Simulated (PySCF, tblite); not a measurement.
# F2H5O2Si2−, a small gas-phase stand-in for a defect centre (Si site with back bonds O, F, [H]): NMR shifts, core binding energies and electronic excitations, part 2 of 2

tblite 0.8.0 and PySCF 2.14.0. Atoms count from 0, parts from 1.

## (5) X-ray photoelectron lines: SCAN, X2C

What the job is given:

```
{"job": {"kind": "xps", "holes": 5, "basis": "aug-pcX-2", "basis_other": "aug-pcseg-1"}, "charge": -1, "multiplicity": 1}
Si     0.240584     0.786574    -1.151650
O      1.906572     0.646284    -1.161217
F     -0.141320     2.396655    -1.211059
H     -0.248508     0.322587    -2.503865
H     -2.019878    -0.344950     0.405133
Si    -0.484035    -0.276989     0.832738
O     -0.445387    -1.983659     1.020909
F      1.250971    -0.263632     1.225525
H     -0.764052     0.651250     1.996816
H      2.079237     0.302889    -0.260157
H     -1.341467    -2.265473     0.817138
```

Method: delta-SCF UKS SCAN, aug-pcX-2 on the ionised atom, aug-pcseg-1 elsewhere, spin-free X2C.

Output:

```text
ground state, core basis on atom 0 (Si), 240 functions
  cycle   1  E = -933.44337329  |g| = 1.16e+00
  cycle   2  E = -932.51802690  |g| = 2.48e+00
  cycle   3  E = -933.68606969  |g| = 1.67e-01
  cycle   4  E = -933.69073352  |g| = 1.28e-01
  cycle   5  E = -933.69344374  |g| = 3.06e-02
  cycle   6  E = -933.69365224  |g| = 6.08e-03
  cycle   7  E = -933.69365838  |g| = 3.08e-03
  cycle   8  E = -933.69366027  |g| = 1.24e-03
  cycle   9  E = -933.69366277  |g| = 2.29e-04
  E(ground) = -933.71438299 Eh
hole in Si 2p of atom 0
  cycle   1  E = -929.56033165  |g| = 1.24e+00
  cycle   2  E = -928.07248533  |g| = 1.65e+00
  cycle   3  E = -929.62733030  |g| = 6.75e-01
  cycle   4  E = -929.86592463  |g| = 2.01e-01
  cycle   5  E = -929.88039763  |g| = 1.41e-01
  cycle   6  E = -929.88814143  |g| = 3.30e-02
  cycle   7  E = -929.88844119  |g| = 1.87e-02
  cycle   8  E = -929.88855494  |g| = 3.61e-03
  cycle   9  E = -929.88855952  |g| = 2.25e-03
  cycle  10  E = -929.88856120  |g| = 6.56e-04
  cycle  11  E = -929.88856145  |g| = 1.74e-04
  E(ion) = -929.92013813 Eh   <S^2> = 0.7529   hole on atom = 1.003   binding energy = 103.247 eV
  2p3/2 = 103.091 eV   2p1/2 = 103.720 eV
ground state, core basis on atom 1 (O), 229 functions
  cycle   1  E = -933.61863735  |g| = 1.05e-01
  cycle   2  E = -933.61727828  |g| = 1.03e-01
  cycle   3  E = -933.61853336  |g| = 5.91e-02
  cycle   4  E = -933.61912398  |g| = 5.80e-03
  cycle   5  E = -933.61913510  |g| = 1.72e-03
  cycle   6  E = -933.61913769  |g| = 4.47e-04
  E(ground) = -933.67769813 Eh
hole in O 1s of atom 1
  cycle   1  E = -913.17694404  |g| = 2.22e+00
  cycle   2  E = -911.65201667  |g| = 2.52e+00
  cycle   3  E = -913.80481899  |g| = 5.96e-01
  cycle   4  E = -913.95764890  |g| = 3.09e-01
  cycle   5  E = -913.99091933  |g| = 1.90e-01
  cycle   6  E = -914.00309483  |g| = 3.67e-02
  cycle   7  E = -914.00368695  |g| = 1.12e-02
  cycle   8  E = -914.00371627  |g| = 8.05e-03
  cycle   9  E = -914.00374036  |g| = 1.06e-03
  cycle  10  E = -914.00374013  |g| = 3.89e-04
  E(ion) = -914.06309164 Eh   <S^2> = 0.7621   hole on atom = 1.000   binding energy = 533.741 eV
ground state, core basis on atom 2 (F), 229 functions
  cycle   1  E = -933.62917636  |g| = 1.57e-01
  cycle   2  E = -933.62331789  |g| = 2.15e-01
  cycle   3  E = -933.63063821  |g| = 5.26e-02
  cycle   4  E = -933.63110269  |g| = 7.54e-03
  cycle   5  E = -933.63111709  |g| = 2.25e-03
  cycle   6  E = -933.63111618  |g| = 3.80e-04
  E(ground) = -933.69543548 Eh
hole in F 1s of atom 2
  cycle   1  E = -907.45147085  |g| = 2.58e+00
  cycle   2  E = -907.22962984  |g| = 2.19e+00
  cycle   3  E = -908.27394916  |g| = 4.27e-01
  cycle   4  E = -908.29415788  |g| = 3.85e-01
  cycle   5  E = -908.35199150  |g| = 9.02e-02
  cycle   6  E = -908.35531186  |g| = 2.33e-02
  cycle   7  E = -908.35562183  |g| = 9.31e-03
  cycle   8  E = -908.35564409  |g| = 4.27e-03
  cycle   9  E = -908.35565141  |g| = 4.98e-04
  E(ion) = -908.42573206 Eh   <S^2> = 0.7571   hole on atom = 1.000   binding energy = 687.624 eV
ground state, core basis on atom 5 (Si), 240 functions
  cycle   1  E = -933.68876782  |g| = 3.15e-01
  cycle   2  E = -933.68237542  |g| = 2.42e-01
  cycle   3  E = -933.68651938  |g| = 1.76e-01
  cycle   4  E = -933.69150149  |g| = 1.54e-02
  cycle   5  E = -933.69153424  |g| = 6.77e-03
  cycle   6  E = -933.69154266  |g| = 1.06e-03
  cycle   7  E = -933.69154262  |g| = 3.65e-04
  E(ground) = -933.71089347 Eh
hole in Si 2p of atom 5
  cycle   1  E = -929.58065806  |g| = 1.24e+00
  cycle   2  E = -929.36515832  |g| = 1.22e+00
  cycle   3  E = -929.84182246  |g| = 4.02e-01
  cycle   4  E = -929.90230381  |g| = 1.66e-01
  cycle   5  E = -929.91115868  |g| = 5.10e-02
  cycle   6  E = -929.91242912  |g| = 1.66e-02
  cycle   7  E = -929.91250065  |g| = 9.02e-03
  cycle   8  E = -929.91252858  |g| = 1.49e-03
  cycle   9  E = -929.91252877  |g| = 7.73e-04
  cycle  10  E = -929.91252952  |g| = 2.10e-04
  E(ion) = -929.94308101 Eh   <S^2> = 0.7516   hole on atom = 1.003   binding energy = 102.527 eV
  2p3/2 = 102.302 eV   2p1/2 = 102.927 eV
ground state, core basis on atom 6 (O), 229 functions
  cycle   1  E = -933.61799489  |g| = 1.04e-01
  cycle   2  E = -933.61668315  |g| = 9.96e-02
  cycle   3  E = -933.61783371  |g| = 5.87e-02
  cycle   4  E = -933.61843300  |g| = 3.39e-03
  cycle   5  E = -933.61843758  |g| = 1.16e-03
  cycle   6  E = -933.61843700  |g| = 3.95e-04
  E(ground) = -933.67685146 Eh
hole in O 1s of atom 6
  cycle   1  E = -913.18796444  |g| = 2.22e+00
  cycle   2  E = -912.02525758  |g| = 2.43e+00
  cycle   3  E = -913.87779969  |g| = 5.68e-01
  cycle   4  E = -913.96884269  |g| = 3.55e-01
  cycle   5  E = -914.00373437  |g| = 1.59e-01
  cycle   6  E = -914.01238390  |g| = 2.80e-02
  cycle   7  E = -914.01273292  |g| = 1.15e-02
  cycle   8  E = -914.01277022  |g| = 6.56e-03
  cycle   9  E = -914.01278695  |g| = 1.01e-03
  cycle  10  E = -914.01278712  |g| = 6.06e-04
  cycle  11  E = -914.01278628  |g| = 3.98e-04
  E(ion) = -914.07261774 Eh   <S^2> = 0.7629   hole on atom = 1.000   binding energy = 533.458 eV
```

It took 77 s on 1 thread of Arm Neoverse V1, shared host; peak memory 0.93 GiB.

Binding energies by hole, beside the orbital energy of the ground state; the difference holds orbital relaxation and, for a density functional, its self-interaction error:

| hole | stands for | ΔSCF (eV; 2p as the shell's mean) | −ε (eV) | ⟨S²⟩ |
| --- | --- | --- | --- | --- |
| Si2p on Si0 | Si0 | 103.30 | 92.6 | 0.753 |
| O1s on O1 | O1 | 533.74 | 512.2 | 0.762 |
| F1s on F2 | F2 | 687.62 | 661.9 | 0.757 |
| Si2p on Si5 | Si5 | 102.51 | 91.9 | 0.752 |
| O1s on O6 | O6 | 533.46 | 511.9 | 0.763 |

With the spin-orbit splitting: Si0 2p3/2 103.09, 2p1/2 103.72 eV; Si5 2p3/2 102.30, 2p1/2 102.93 eV. The table gives each 2p level as the mean over the whole 2p shell (two parts 2p3/2, one part 2p1/2), which differs a little from the single hole in the log.

## (6) Excited states and response: CAM-B3LYP/def2-SVPD

The job, as its differences from that of step 5:

```diff
@@ -1,2 +1,2 @@
-{"job": {"kind": "xps", "holes": 5, "basis": "aug-pcX-2", "basis_other": "aug-pcseg-1"}, "charge": -1, "multiplicity": 1}
+{"job": {"kind": "uv", "xc": "CAM-B3LYP", "basis": "def2-SVPD", "nstates": 6, "ntriplets": 2, "ip": true}, "charge": -1, "multiplicity": 1}
 Si     0.240584     0.786574    -1.151650
```

Level: TDDFT CAM-B3LYP/def2-SVPD, vertical, gas phase, core orbitals frozen in the response.

Output:

```text
coarse grid: 10696 points
cycle   1  E = -931.4803224250  dE =  2.689e-01  |g| = 1.168e+00  |ddm| = 3.763e+00
cycle   2  E = -931.2422205121  dE =  2.381e-01  |g| = 1.677e+00  |ddm| = 2.384e+00
cycle   3  E = -931.7377655728  dE = -4.955e-01  |g| = 5.533e-02  |ddm| = 1.279e+00
cycle   4  E = -931.7381969653  dE = -4.314e-04  |g| = 4.604e-02  |ddm| = 1.207e-01
cycle   5  E = -931.7385553865  dE = -3.584e-04  |g| = 9.233e-03  |ddm| = 4.101e-02
cycle   6  E = -931.7385733249  dE = -1.794e-05  |g| = 1.521e-03  |ddm| = 1.658e-02
cycle   7  E = -931.7385739435  dE = -6.186e-07  |g| = 8.730e-04  |ddm| = 4.214e-03
final grid: 96336 points
cycle   8  E = -931.8674441055  dE = -1.720e-05  |g| = 3.707e-03  |ddm| = 2.779e-02
cycle   9  E = -931.8674425956  dE =  1.510e-06  |g| = 5.001e-03  |ddm| = 6.222e-03
cycle  10  E = -931.8674464744  dE = -3.879e-06  |g| = 1.816e-04  |ddm| = 3.130e-03
cycle  11  E = -931.8674464856  dE = -1.120e-08  |g| = 1.374e-04  |ddm| = 4.729e-04
cycle  12  E = -931.8674464893  dE = -3.699e-09  |g| = 4.179e-05  |ddm| = 1.678e-04
cycle  13  E = -931.8674464898  dE = -4.375e-10  |g| = 8.107e-06  |ddm| = 6.910e-05
converged SCF energy = -931.8674464898

Static polarisability (au): isotropic 74.883, principal 67.213 73.904 83.533

Singlet excitations
state   eV       nm        f      main configurations
  1   5.0828    243.9   0.00889   H->L 0.87
  2   5.8652    211.4   0.11295   H->L+1 0.62, H->L+2 0.21
  3   6.1685    201.0   0.01743   H->L+2 0.57, H->L+1 0.20, H->L+4 0.13
  4   6.2925    197.0   0.01429   H-1->L 0.83
  5   6.8169    181.9   0.03304   H->L+4 0.68
  6   6.9483    178.4   0.04085   H->L+3 0.62, H-1->L+2 0.09, H->L+4 0.08

Triplet excitations (Tamm-Dancoff, eV): 4.5214 5.4924
Vertical ionisation energy (delta-SCF) = 4.5064 eV
```

Run time: 60 s. Hardware: 1 thread of Arm Neoverse V1, shared host; peak memory 0.99 GiB.

The orbitals next to the gap, with their largest atomic shares:

| orbital | eV | atoms |
| --- | --- | --- |
| HOMO−3 | -6.71 | O1 39 %, O6 33 %, F7 8 % |
| HOMO−2 | -6.52 | O1 33 %, O6 32 %, Si0 8 % |
| HOMO−1 | -4.90 | Si5 27 %, H8 20 %, O6 18 % |
| HOMO | -3.68 | Si5 25 %, H4 24 %, Si0 17 % |
| LUMO | 4.57 | Si5 28 %, O6 23 %, Si0 13 % |
| LUMO+1 | 4.91 | Si0 40 %, O1 14 %, Si5 14 % |
| LUMO+2 | 5.33 | O1 20 %, Si0 15 %, Si5 14 % |

With each of the 6 states as a Gaussian band of 0.4 eV half-width at 1/e, the curve within the window shown has maxima at 210 nm (ε 5,200), 181 nm (ε 3,000) L/(mol cm). Beyond the last state computed it falls off for lack of states. The curve at chosen wavelengths:

```tsv
nm	ε (L/mol/cm)
171	1363
175	2354
179	2964
184	2837
188	2454
192	2384
196	2847
200	3712
205	4808
209	5220
213	5002
217	4244
221	3227
226	2030
230	1330
234	887
238	637
242	502
247	403
251	337
255	273
259	211
263	154
268	98
272	64
276	40
```

Ground-state properties from the same run:

| property | computed |
| --- | --- |
| polarisability (Å³) | 11.10 |
| HOMO–LUMO gap (eV) | 8.26 |
| −ε(HOMO) (eV) | 3.68 |

## (7) What came out

The summary covers parts 1 to 2.

| quantity | value |
| --- | --- |
| point group | C1 |
| rotational constants (main isotopes) | 3.71, 1.38, 1.21 GHz |
| shieldings of H, Si, O (PBE0/aug-pcSseg-2) | H9 25.3, H4 25.5, H3 25.8, H8 25.9, H10 31.5, Si0 328.4, Si5 461.9, O1 225.2 ppm and more |
| Si2p binding energies, SCAN/aug-pcX-2 | Si0 103.30, Si5 102.51 eV |
| O1s binding energies, SCAN/aug-pcX-2 | O1 533.74, O6 533.46 eV |
| F1s binding energies, SCAN/aug-pcX-2 (standing for 1 of 2 atoms) | F2 687.62 eV |
| lowest singlet (CAM-B3LYP/def2-SVPD) | 5.08 eV (244 nm), f = 0.009 |
| brightest single state of those computed | state 2, 5.87 eV, f = 0.113 |
| lowest triplet | 4.52 eV |
| vertical ionisation energy (ΔSCF) | 4.51 eV |

What this shows: Bonds broke on relaxing, so the results belong to the rearranged structure. The start of the PBE0/def2-SVP relaxation was shaken at random by about 0.01 Å, so part of the energy gained, and of the first lengths quoted, undoes that. Shifts at one fixed geometry are not the observed spectrum, which averages over the motion. At PBE0/aug-pcSseg-2: The widest tensor belongs to Si5: span 243 ppm, with a paramagnetic part of -401 ppm. In the gas-phase run even the lowest singlet lies above the computed detachment energy of this anion, so its states are not to be taken as bound. At CAM-B3LYP/def2-SVPD, all states lie near or above the ionisation energy, where they hang on the basis. A capped cluster stands for the solid here, so long-range fields and strain are missing, and bands or shifts of the capping hydrogens have no counterpart in it.
